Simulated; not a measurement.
# CuPdF4: a trial structure relaxed, part 3 of 3

Aim: relax CuPdF4 from this start, HoCdCu4 type (F-43m, No. 216), and see where it ends.

DFT PBE, scalar-relativistic, plane waves, PAW.

## (4) Full relaxation

Contents of input.yaml:

```yaml
crystal:
  lattice:
    - [0.0, 3.2585562998, 3.2585562998]
    - [3.2585562998, 0.0, 3.2585562998]
    - [3.2585562998, 3.2585562998, 0.0]
  atoms:
    - { symbol: Cu, position: [0.75, 0.75, 0.75], spin: 0.25 }
    - { symbol: Pd, position: [0.0, 0.0, 0.0], spin: 0.93 }
    - { symbol: F, position: [0.8742245779, 0.375258474, 0.375258474], spin: -0.37 }
    - { symbol: F, position: [0.375258474, 0.375258474, 0.375258474], spin: -0.37 }
    - { symbol: F, position: [0.375258474, 0.8742245779, 0.375258474], spin: -0.37 }
    - { symbol: F, position: [0.375258474, 0.375258474, 0.8742245779], spin: -0.37 }
basis:
  ecutwfc: 420
kpoints:
  mp_grid: { grid: [10, 10, 10] }
hamiltonian:
  xc: pbe
scf:
  occupations: { method: gaussian, width: 0.1 }
output:
  forces: true
  stress: true
  eigenvalues: true
  populations: true
magnetization:
  spin_polarized: true
relax:
  adjacent_minimum: "off"
  f_tol: 0.01
  max_steps: 80
  cell: { stress_tol: 0.05 }
```

Launch:

```
dft run input.yaml --threads 1 --pin off --max-ram 2560MiB --backend cpu --events-out ev --progress --plain --runs-dir out
```

Log:

```text
Warning: RAYON_NUM_THREADS=1 ignored (pool sized by the plan → 1); use --threads N
Engine: dft, aarch64-unknown-linux-gnu
Pseudopotentials: kind: paw
Pseudopotential: Cu, paw, valence charge 19, recommended cutoff 420 eV (normal), Cu.paw
Pseudopotential: Pd, paw, valence charge 18, recommended cutoff 420 eV (normal), Pd.paw
Pseudopotential: F, paw, valence charge 7, recommended cutoff 420 eV (normal), F.paw
Functional definition: PBE
  parameter kappa = 0.804
  parameter beta = 0.06672455060314922
  exchange = pbe_x(kappa = kappa, mu = beta*pi^2/3)
  correlation = pbe_c(beta = beta)
Crystal: 6 atoms, lattice volume = 69.200 Å³
Basis set: ecut = 420 eV, 1363 PW (Γ), exchange–correlation on 64×64×64 points (8 copies of the dense FFT grid, shifted against one another)
Bands: 41, of which v1, the nominal top of the filled ones, is band 33 counted from 1 (32 counted from 0)
Symmetry: 24 space group operations
Space group: F-43m (ITA 216), of the structure as read, at distance tolerance 4.1e-5 Å
Magnetic group: BNS 216.74 (UNI 1576), of the structure as read, at distance tolerance 4.1e-5 Å
k-points: 47 of 1000 (time reversal used)
Non-local potential: Cu, projectors of the file, l = 0: 3, l = 1: 2, l = 2: 3, l = 3: 1
Non-local potential: Pd, projectors of the file, l = 0: 2, l = 1: 2, l = 2: 2, l = 3: 1
Non-local potential: F, projectors of the file, l = 0: 2, l = 1: 2, l = 2: 1
PAW form: soft (Blöchl's): semilocal exchange-correlation on the pseudo side does not see the compensation charge
PAW one-centre angular grid: Cu, 590 points (default); XC on 64 Gauss nodes
PAW one-centre angular grid: Pd, 590 points (default); XC on 64 Gauss nodes
PAW one-centre angular grid: F, 110 points (default); XC on 64 Gauss nodes
Initial density: superposition of atomic densities (chi_scale 0.1, normalization cell, long waves kept (reshape's long-wave potential 0.11 eV rms))
Starting moments: Σ|m| = 2.66 μB on 6 of 6 sites
Initial wavefunctions: pseudopotential atomic-orbital guess
Functional: x = pbe(κ = 0.804, μ = 0.2195149727645171), c = pbe(β = 0.06672455060314922)
SCF iter   1: F=—  HF=-16837.519993 eV  |F-HF|=—  |Δ(HF+E_count)|=         —  Δρ=1.90e-1 (↑1.48e-1 ↓1.90e-1)  dr2=8.32e1  dr2_m=8.29e-1  M=-0.919 μB ∫|m|=1.078 μB  β_m=0.30  ethr=3.10e-3  ⟨swp⟩=6.1  Hψ=15106  notcnv=0  defer=58
preconditioner: auto → Kerker (q_TF=auto, 2.700 Å⁻¹)  [metal: Δε(μ)=0.018 eV  Ē_g=13.062 eV  σ=0.100 eV  W_gap=0.10  n_scr=14 (ndim 8)  ℏωp=31.2 eV  f_vac=0.000  D(μ)=3.77/eV (n_scr^D=26)]
spin=Collinear: Kerker preconditioning applied to the charge; magnetization (m = ρ↑ − ρ↓) channel mixes plain (no charge-response kernel on spin).
SCF iter   2: F=—  HF=-16822.845705 eV  |F-HF|=—  |Δ(HF+E_count)|=    1.47e1  Δρ=7.75e-2 (↑6.14e-2 ↓7.75e-2)  dr2=1.84e1  dr2_m=4.23e-1  M=-1.003 μB ∫|m|=1.337 μB  β_m=0.30  ethr=3.10e-3  ⟨swp⟩=3.4  Hψ=8710  notcnv=0  defer=231
SCF iter   3: F=—  HF=-16823.402971 eV  |F-HF|=—  |Δ(HF+E_count)|=   5.57e-1  Δρ=1.23e-1 (↑1.23e-1 ↓1.22e-1)  dr2=4.17e1  dr2_m=1.15e0  M=1.609 μB ∫|m|=1.731 μB  β_m=0.30  ethr=3.10e-3  ⟨swp⟩=3.0  Hψ=7572  notcnv=0  defer=283
SCF iter   4: F=—  HF=-16820.858085 eV  |F-HF|=—  |Δ(HF+E_count)|=    2.54e0  Δρ=8.84e-2 (↑7.10e-2 ↓8.84e-2)  dr2=1.62e1  dr2_m=7.23e-1  M=1.659 μB ∫|m|=2.010 μB  β_m=0.30  ethr=3.10e-3  ⟨swp⟩=2.7  Hψ=6036  notcnv=0  defer=253
SCF iter   5: F=—  HF=-16822.010505 eV  |F-HF|=—  |Δ(HF+E_count)|=    1.15e0  Δρ=8.85e-2 (↑7.44e-2 ↓8.85e-2)  dr2=1.93e1  dr2_m=8.10e-1  M=-0.981 μB ∫|m|=1.145 μB  β_m=0.30  ethr=3.10e-3  ⟨swp⟩=3.0  Hψ=8058  notcnv=0  defer=260
SCF iter   6: F=—  HF=-16821.355884 eV  |F-HF|=—  |Δ(HF+E_count)|=   6.55e-1  Δρ=1.16e-1 (↑6.19e-2 ↓1.16e-1)  dr2=1.92e1  dr2_m=9.49e-1  M=-0.811 μB ∫|m|=1.933 μB  β_m=0.30  ethr=3.10e-3  ⟨swp⟩=2.0  Hψ=5058  notcnv=0  defer=264
SCF iter   7: F=—  HF=-16823.365870 eV  |F-HF|=—  |Δ(HF+E_count)|=    2.01e0  Δρ=8.97e-2 (↑7.61e-2 ↓8.97e-2)  dr2=2.20e1  dr2_m=2.61e-1  M=-1.000 μB ∫|m|=1.249 μB  β_m=0.30  ethr=3.10e-3  ⟨swp⟩=3.0  Hψ=8089  notcnv=0  defer=263
SCF iter   8: F=—  HF=-16820.440171 eV  |F-HF|=—  |Δ(HF+E_count)|=    2.93e0  Δρ=5.12e-2 (↑5.12e-2 ↓3.69e-2)  dr2=6.05e0  dr2_m=1.82e-1  M=-1.010 μB ∫|m|=1.768 μB  β_m=0.30  ethr=3.10e-3  ⟨swp⟩=2.9  Hψ=6497  notcnv=0  defer=284
SCF iter   9: F=—  HF=-16820.137015 eV  |F-HF|=—  |Δ(HF+E_count)|=   3.03e-1  Δρ=4.95e-2 (↑2.39e-2 ↓4.95e-2)  dr2=2.62e0  dr2_m=3.17e-1  M=-0.751 μB ∫|m|=2.232 μB  β_m=0.30  ethr=3.10e-3  ⟨swp⟩=2.0  Hψ=4975  notcnv=0  defer=285
SCF iter  10: F=—  HF=-16820.419535 eV  |F-HF|=—  |Δ(HF+E_count)|=   2.83e-1  Δρ=4.14e-2 (↑3.75e-2 ↓4.14e-2)  dr2=3.13e0  dr2_m=2.78e-1  M=-1.119 μB ∫|m|=2.250 μB  β_m=0.30  ethr=3.10e-3  ⟨swp⟩=2.0  Hψ=5260  notcnv=0  defer=285
SCF iter  11: F=—  HF=-16820.241593 eV  |F-HF|=—  |Δ(HF+E_count)|=   1.78e-1  Δρ=3.84e-2 (↑2.69e-2 ↓3.84e-2)  dr2=2.06e0  dr2_m=1.56e-1  M=-0.883 μB ∫|m|=2.320 μB  β_m=0.30  ethr=3.10e-3  ⟨swp⟩=1.1  Hψ=4630  notcnv=0  defer=273
SCF iter  12: F=—  HF=-16820.363295 eV  |F-HF|=—  |Δ(HF+E_count)|=   1.22e-1  Δρ=3.85e-2 (↑3.35e-2 ↓3.85e-2)  dr2=2.58e0  dr2_m=1.39e-1  M=-0.922 μB ∫|m|=2.465 μB  β_m=0.30  ethr=3.10e-3  ⟨swp⟩=1.0  Hψ=3581  notcnv=0  defer=273
SCF iter  13: F=—  HF=-16820.089513 eV  |F-HF|=—  |Δ(HF+E_count)|=   2.74e-1  Δρ=2.35e-2 (↑1.61e-2 ↓2.35e-2)  dr2=7.54e-1  dr2_m=6.42e-2  M=-0.572 μB ∫|m|=2.433 μB  β_m=0.30  ethr=3.10e-3  ⟨swp⟩=2.0  Hψ=4346  notcnv=0  defer=273
SCF iter  14: F=—  HF=-16820.077671 eV  |F-HF|=—  |Δ(HF+E_count)|=   1.18e-2  Δρ=1.66e-2 (↑1.50e-2 ↓1.66e-2)  dr2=4.91e-1  dr2_m=3.22e-2  M=-0.587 μB ∫|m|=2.472 μB  β_m=0.30  ethr=1.16e-3  ⟨swp⟩=1.1  Hψ=4258  notcnv=0  defer=264
SCF iter  15: F=—  HF=-16820.073148 eV  |F-HF|=—  |Δ(HF+E_count)|=   4.52e-3  Δρ=3.23e-2 (↑1.35e-2 ↓3.23e-2)  dr2=6.94e-1  dr2_m=2.00e-1  M=-0.158 μB ∫|m|=2.418 μB  β_m=0.30  ethr=7.55e-4  ⟨swp⟩=2.0  Hψ=4006  notcnv=0  defer=264
SCF iter  16: F=—  HF=-16820.093652 eV  |F-HF|=—  |Δ(HF+E_count)|=   2.05e-2  Δρ=2.18e-2 (↑1.06e-2 ↓2.18e-2)  dr2=5.56e-1  dr2_m=4.36e-2  M=-0.425 μB ∫|m|=2.471 μB  β_m=0.30  ethr=7.55e-4  ⟨swp⟩=2.0  Hψ=4902  notcnv=0  defer=263
Mixer restart at iter 16: flushing history
spin-set hold released at iteration 16 (site moments' squared step at or under half its running peak, from the soft ceiling on): the magnetisation degrees of freedom join the quasi-Newton model from the next iteration; the mixer history was flushed
SCF iter  17: F=—  HF=-16820.147150 eV  |F-HF|=—  |Δ(HF+E_count)|=   5.35e-2  Δρ=6.16e-2 (↑2.29e-2 ↓6.16e-2)  dr2=3.02e0  dr2_m=5.16e-1  M=0.186 μB ∫|m|=2.454 μB  β_m=0.15  ethr=7.55e-4  ⟨swp⟩=2.0  Hψ=4857  notcnv=0  defer=263  recentre
SCF iter  18: F=—  HF=-16820.074550 eV  |F-HF|=—  |Δ(HF+E_count)|=   7.26e-2  Δρ=1.31e-2 (↑8.02e-3 ↓1.31e-2)  dr2=2.36e-1  dr2_m=1.77e-2  M=-0.407 μB ∫|m|=2.476 μB  β_m=0.07  ethr=7.55e-4  ⟨swp⟩=2.0  Hψ=5316  notcnv=0  defer=263
SCF iter  19: F=—  HF=-16820.066229 eV  |F-HF|=—  |Δ(HF+E_count)|=   8.32e-3  Δρ=6.14e-3 (↑5.30e-3 ↓6.14e-3)  dr2=4.42e-2  dr2_m=1.35e-2  M=-0.273 μB ∫|m|=2.473 μB  β_m=0.04  ethr=3.63e-4  ⟨swp⟩=1.0  Hψ=3623  notcnv=0  defer=263
SCF iter  20: F=—  HF=-16820.068473 eV  |F-HF|=—  |Δ(HF+E_count)|=   2.24e-3  Δρ=1.25e-2 (↑4.48e-3 ↓1.25e-2)  dr2=6.86e-2  dr2_m=3.22e-2  M=-0.200 μB ∫|m|=2.487 μB  β_m=0.08  ethr=6.81e-5  ⟨swp⟩=1.0  Hψ=3591  notcnv=0  defer=263
SCF iter  21: F=—  HF=-16820.070552 eV  |F-HF|=—  |Δ(HF+E_count)|=   2.08e-3  Δρ=1.55e-2 (↑4.57e-3 ↓1.55e-2)  dr2=1.46e-1  dr2_m=3.97e-2  M=-0.142 μB ∫|m|=2.499 μB  β_m=0.19  ethr=6.81e-5  ⟨swp⟩=1.0  Hψ=3752  notcnv=0  defer=263
SCF iter  22: F=—  HF=-16820.070183 eV  |F-HF|=—  |Δ(HF+E_count)|=   3.68e-4  Δρ=1.23e-2 (↑4.01e-3 ↓1.23e-2)  dr2=1.11e-1  dr2_m=2.37e-2  M=-0.096 μB ∫|m|=2.506 μB  β_m=0.59  ethr=6.81e-5  ⟨swp⟩=1.0  Hψ=3607  notcnv=0  defer=263
SCF iter  23: F=—  HF=-16820.068278 eV  |F-HF|=—  |Δ(HF+E_count)|=   1.91e-3  Δρ=6.38e-3 (↑2.03e-3 ↓6.38e-3)  dr2=3.06e-2  dr2_m=6.32e-3  M=-0.128 μB ∫|m|=2.500 μB  β_m=0.65  ethr=6.81e-5  ⟨swp⟩=1.0  Hψ=3800  notcnv=0  defer=263
SCF iter  24: F=—  HF=-16820.067543 eV  |F-HF|=—  |Δ(HF+E_count)|=   7.35e-4  Δρ=2.95e-3 (↑4.61e-4 ↓2.95e-3)  dr2=7.56e-3  dr2_m=1.11e-3  M=-0.163 μB ∫|m|=2.500 μB  β_m=0.62  ethr=4.70e-5  ⟨swp⟩=1.0  Hψ=3993  notcnv=0  defer=263
SCF iter  25: F=—  HF=-16820.067303 eV  |F-HF|=—  |Δ(HF+E_count)|=   2.40e-4  Δρ=9.04e-4 (↑1.68e-4 ↓9.04e-4)  dr2=6.65e-4  dr2_m=1.18e-4  M=-0.175 μB ∫|m|=2.498 μB  β_m=0.81  ethr=1.16e-5  ⟨swp⟩=1.0  Hψ=3695  notcnv=0  defer=263
SCF iter  26: F=—  HF=-16820.067281 eV  |F-HF|=—  |Δ(HF+E_count)|=   2.24e-5  Δρ=1.91e-4 (↑8.59e-5 ↓1.91e-4)  dr2=3.88e-5  dr2_m=5.25e-6  M=-0.177 μB ∫|m|=2.498 μB  β_m=0.91  ethr=1.02e-6  ⟨swp⟩=1.0  Hψ=3612  notcnv=0  defer=263
SCF iter  27: F=—  HF=-16820.067259 eV  |F-HF|=—  |Δ(HF+E_count)|=   2.23e-5  Δρ=3.31e-4 (↑1.42e-4 ↓3.31e-4)  dr2=8.35e-5  dr2_m=1.74e-5  M=-0.183 μB ∫|m|=2.498 μB  β_m=0.91  ethr=5.96e-8  ⟨swp⟩=1.0  Hψ=3616  notcnv=0  defer=263
SCF iter  28: F=—  HF=-16820.067257 eV  |F-HF|=—  |Δ(HF+E_count)|=   1.76e-6  Δρ=1.25e-4 (↑8.62e-5 ↓1.25e-4)  dr2=2.14e-5  dr2_m=3.58e-6  M=-0.177 μB ∫|m|=2.497 μB  β_m=0.76  ethr=5.96e-8  ⟨swp⟩=1.0  Hψ=3591  notcnv=0  defer=263
SCF iter  29: F=—  HF=-16820.067256 eV  |F-HF|=—  |Δ(HF+E_count)|=   5.69e-7  Δρ=5.69e-5 (↑2.19e-5 ↓5.69e-5)  dr2=2.68e-6  dr2_m=4.42e-7  M=-0.180 μB ∫|m|=2.498 μB  β_m=0.88  ethr=3.28e-8  ⟨swp⟩=1.0  Hψ=3602  notcnv=0  defer=263
SCF iter  30: F=—  HF=-16820.067256 eV  |F-HF|=—  |Δ(HF+E_count)|=   6.59e-8  Δρ=1.03e-5 (↑7.34e-6 ↓1.03e-5)  dr2=1.51e-7  dr2_m=1.93e-8  M=-0.179 μB ∫|m|=2.498 μB  β_m=0.70  ethr=4.13e-9  ⟨swp⟩=1.0  Hψ=3591  notcnv=0  defer=263
SCF iter  31: F=—  HF=-16820.067256 eV  |F-HF|=—  |Δ(HF+E_count)|=   4.02e-9  Δρ=2.02e-5 (↑3.72e-6 ↓2.02e-5)  dr2=3.24e-7  dr2_m=4.99e-8  M=-0.179 μB ∫|m|=2.498 μB  β_m=0.70  ethr=1.54e-10  ⟨swp⟩=9.5  Hψ=14937  notcnv=0
SCF iter  32: F=-16820.067256 eV  HF=-16820.067256 eV  |F-HF|=1.55e-9  |Δ(HF+E_count)|=   1.22e-8  Δρ=1.18e-6 (↑6.79e-7 ↓1.18e-6)  dr2=1.70e-9  dr2_m=2.22e-10  M=-0.179 μB ∫|m|=2.498 μB  ethr=1.54e-10  ⟨swp⟩=2.0  Hψ=10430  notcnv=0
SCF 1 converged in 32 iterations: F = -16820.067256 eV  dr2 = 1.70e-9
relax step   1: F+E_penalty+E_count = -16820.06725610 eV  Δ(F+E_penalty+E_count) = +0.000e0 eV  max|allowed force component| = 1.419e-3 eV/Å  Δτ_max = 0.0000 Å  P = +0.137 GPa  Ω = 69.200 Å³  (32 SCF iters, dr2 threshold 1.00e-7 eV, accepted)
[... 18 lines left out ...]
relax step   2: F+E_penalty+E_count = -16820.06678442 eV  Δ(F+E_penalty+E_count) = +4.717e-4 eV  max|allowed force component| = 1.985e-4 eV/Å  Δτ_max = 0.0001 Å  P = +0.011 GPa  Ω = 69.304 Å³  energy of the carried Pulay correction = -5.206e-4 eV  (10 SCF iters, dr2 threshold 4.72e-8 eV, accepted)
[... 15 lines left out ...]
relax step   3: F+E_penalty+E_count = -16820.06724941 eV  Δ(F+E_penalty+E_count) = -4.650e-4 eV  max|allowed force component| = 1.883e-4 eV/Å  Δτ_max = 0.0000 Å  P = +0.025 GPa  Ω = 69.304 Å³  stress off target by 2.53e-2 GPa  SCF on the basis re-selected at this cell (its energy is not comparable with the rows above)  (10 SCF iters)
basis re-selected at this cell: Δ(F+E_penalty+E_count) = -4.650e-4 eV, ΔP = +0.014 GPa vs the last step (what re-selecting the basis moved, of the pressure what is left beyond the Pulay correction that the steps carried, after the strain that the cell walked since its last selection, with what the two solves' SCF thresholds leave and, on support functions, any second-order correction that the steps lacked; it is no measure of the basis error at this ecutwfc). This SCF's stress stands 2.53e-2 GPa from its target on what of the cell is left free (relax.cell.stress_tol is 5.00e-2 GPa) and its largest allowed force component is 1.88e-4 eV/Å (relax.f_tol is 1.00e-2 eV/Å): within both
SCF converged after 10 iterations
Magnetization: -0.1812 μB (32.4094 up, 32.5906 down)
Absolute magnetization: 2.5005 μB (∫|ρ↑−ρ↓|, with the PAW one-centre terms)
Spin contamination: 0.9069 ħ² per cell (⟨S²⟩ above its minimum at these occupations)
Per-site moments (μB) at R_I (Å): [(0.2327000799857597, 1.1148729738649543), (0.8538040774458293, 1.115274479732131), (-0.33215013593095755, 0.9490543457855598), (-0.33215013593095755, 0.9490543457855598), (-0.33215013593095744, 0.9490543457855598), (-0.33215013593095744, 0.9490543457855598)]
Free energy (F): -16820.067249 eV
Harris-Foulkes:  -16820.067249 eV  (|F-HF|=1.09e-11)
Internal energy: -16819.988758 eV  (E = F + TS)
E sigma→0 (E₀):  -16820.028004 eV
Entropy (-TS):   -0.078491 eV (-13.082 meV/atom)
Fermi energy:    7.339230 eV
--- Per-component energies (eV) ---
  E_band       = -862.795449
  E_kinetic    = 1620.826696
  E_local      = -8821.834734  (includes V_loc(G=0)·N_el)
  E_nonlocal   = 923.820976
  E_hartree    = 3601.371037
  E_xc         = -564.954116
  E_vxc        = -719.451531  (∫ρ·V_xc dr)
  E_paw        = -6227.386804  (= ΣΔE_a)
  E_vpaw       = -1068.907098  (= ΣTr[D̂ρ^β])
  E_aug_tail   = 0.008108  (compensation charges beyond the density's cutoff)
  E_ewald      = -7351.839921
  E_smearing   = -0.078491  (= −TS)
  E_closure    = -0.000000  (closes the sum)
  Σ components = -16820.067249   (vs F -16820.067249, Δ=0.00e0)
--- Forces (eV/Å), atoms counted from 1 ---
  atom   1  Cu     0.00000000    -0.00000000     0.00000000
  atom   2  Pd    -0.00000000     0.00000000    -0.00000000
  atom   3  F     -0.00018827     0.00018827     0.00018827
  atom   4  F     -0.00018827    -0.00018827    -0.00018827
  atom   5  F      0.00018827    -0.00018827     0.00018827
  atom   6  F      0.00018827     0.00018827    -0.00018827
  max |Σ_I F_I| component: 5.84e-17 eV/Å
--- Stress (GPa, compression-positive) ---
        0.025349       0.000000       0.000000
        0.000000       0.025349      -0.000000
        0.000000      -0.000000       0.025349
  P = ⅓ Tr σ = 0.0253 GPa (0.253 kbar)
--- Band table (eV; the first three rows and the last of 94) ---
  k-point 0 ↑: bands = ["-103.6175", "-76.1986", "-61.0263", "-61.0263", "-61.0263", "-41.9527", "-41.9527", "-41.9527", "-14.7161", "-12.9716", "-12.9716", "-12.9716", "2.4329", "2.9735", "2.9735", "2.9735", "3.2880", "3.2880", "5.7021", "5.7021", "5.7021", "6.5174", "6.5174", "6.5174", "6.6575", "6.6575", "6.8393", "6.8615", "6.8615", "6.9382", "6.9382", "6.9382", "7.6695", "7.6695", "7.6695", "15.4877", "15.4877", "15.4877", "17.3985", "20.9144", "20.9144"]
[... 3 lines left out ...]
--- Relaxed structure (2 steps of the walk, 2 accepted, 1 SCFs on fresh bases) ---
  F+E_penalty+E_count = -16820.06724941 eV   max|allowed force component| = 1.883e-4 eV/Å   (the final SCF, on the basis selected at the relaxed cell)
  cell:  # Å, volume = 69.3041 Å³
    - [-9.55382256167923e-35, 3.260191072109967, 3.260191072109967]
    - [3.260191072109967, -6.878752244409046e-34, 3.260191072109967]
    - [3.260191072109967, 3.260191072109967, -5.541217085773954e-34]
  atoms:
    - { symbol: Cu, position: [0.7499999999999999, 0.7499999999999999, 0.7499999999999999] }
    - { symbol: Pd, position: [7.387972491473613e-35, -1.034316148806306e-34, -7.387972491473613e-35] }
    - { symbol: F, position: [0.8742573525049773, 0.3752475491650075, 0.3752475491650076] }
    - { symbol: F, position: [0.3752475491650075, 0.3752475491650075, 0.3752475491650075] }
    - { symbol: F, position: [0.3752475491650075, 0.8742573525049773, 0.3752475491650076] }
    - { symbol: F, position: [0.3752475491650075, 0.3752475491650075, 0.8742573525049773] }
--- Löwdin populations: 6 sites ---
  site symbol       q [e]    m [muB]
     0     Cu     18.2142     0.2407
     1     Pd     16.8827     0.8520
     2      F      7.4044    -0.3264
     3      F      7.4044    -0.3264
     4      F      7.4044    -0.3264
     5      F      7.4044    -0.3264
  spilling = 0.004395 (of n_electrons = 65.000000)
```

Wall time 4 min (1 thread of Arm Neoverse N1, shared host); peak memory 0.47 GiB.

Relaxation path:

```
step  energy from step 1 (eV/cell)  largest force component (eV/Å)  pressure (GPa)  volume (Å³)
   1                        0.0000                          0.0014            0.14        69.20
   2                        0.0005                          0.0002            0.01        69.30
   3                        0.0000                          0.0002            0.03        69.30
```

Step 1 is the start. Step 3 repeats the geometry before it on a plane-wave basis chosen anew for that cell, so its energy need not be comparable with the rows above.

Lengths and angles in the start's conventional setting:

|  | before | after | change |
| --- | --- | --- | --- |
| a (Å) | 6.517 | 6.520 | +0.1 % |
| b (Å) | 6.517 | 6.520 | +0.1 % |
| c (Å) | 6.517 | 6.520 | +0.1 % |
| volume (Å³/atom) | 11.53 | 11.55 | +0.2 % |
| shortest distance (Å) | 2.299 | 2.301 | +0.1 % |
| space group (0.01 Å) | F-43m | F-43m | same |

The run keeps the 24 symmetry operations of the start, so it could not have lowered the symmetry.

Site by site:

```tsv
atom	moment in the atom's sphere (μB)	Löwdin electrons
Cu1	0.23	18.21
Pd2	0.85	16.88
F3	-0.33	7.40
F4	-0.33	7.40
F5	-0.33	7.40
F6	-0.33	7.40
```

The Löwdin counts miss 0.29 of the 65 electrons, which the atomic orbitals do not span, so they are no charges.

## (5) Results

This closing draws on all 3 parts. Changes of volume or cell count from the first structure of part 1.

Formation energies count from the elements, computed with the same settings in runs not shown here.

| quantity | value |
| --- | --- |
| cell (conventional) | a = 6.520 Å, b = 6.520 Å, c = 6.520 Å, α = 90.00°, β = 90.00°, γ = 90.00° |
| space group | F-43m (No. 216) |
| volume | 11.55 Å³/atom |
| gap on the mesh | none (metal) |
| formation energy from the elements | +0.062 eV/atom |
| largest moment | 0.85 μB |

The space group stayed F-43m, and from the first guess the volume went from 10.81 to 11.55 Å³/atom. The formation energy of +0.06 eV/atom is positive, so the elements lie lower than this structure; another structure of the compound can lie lower.
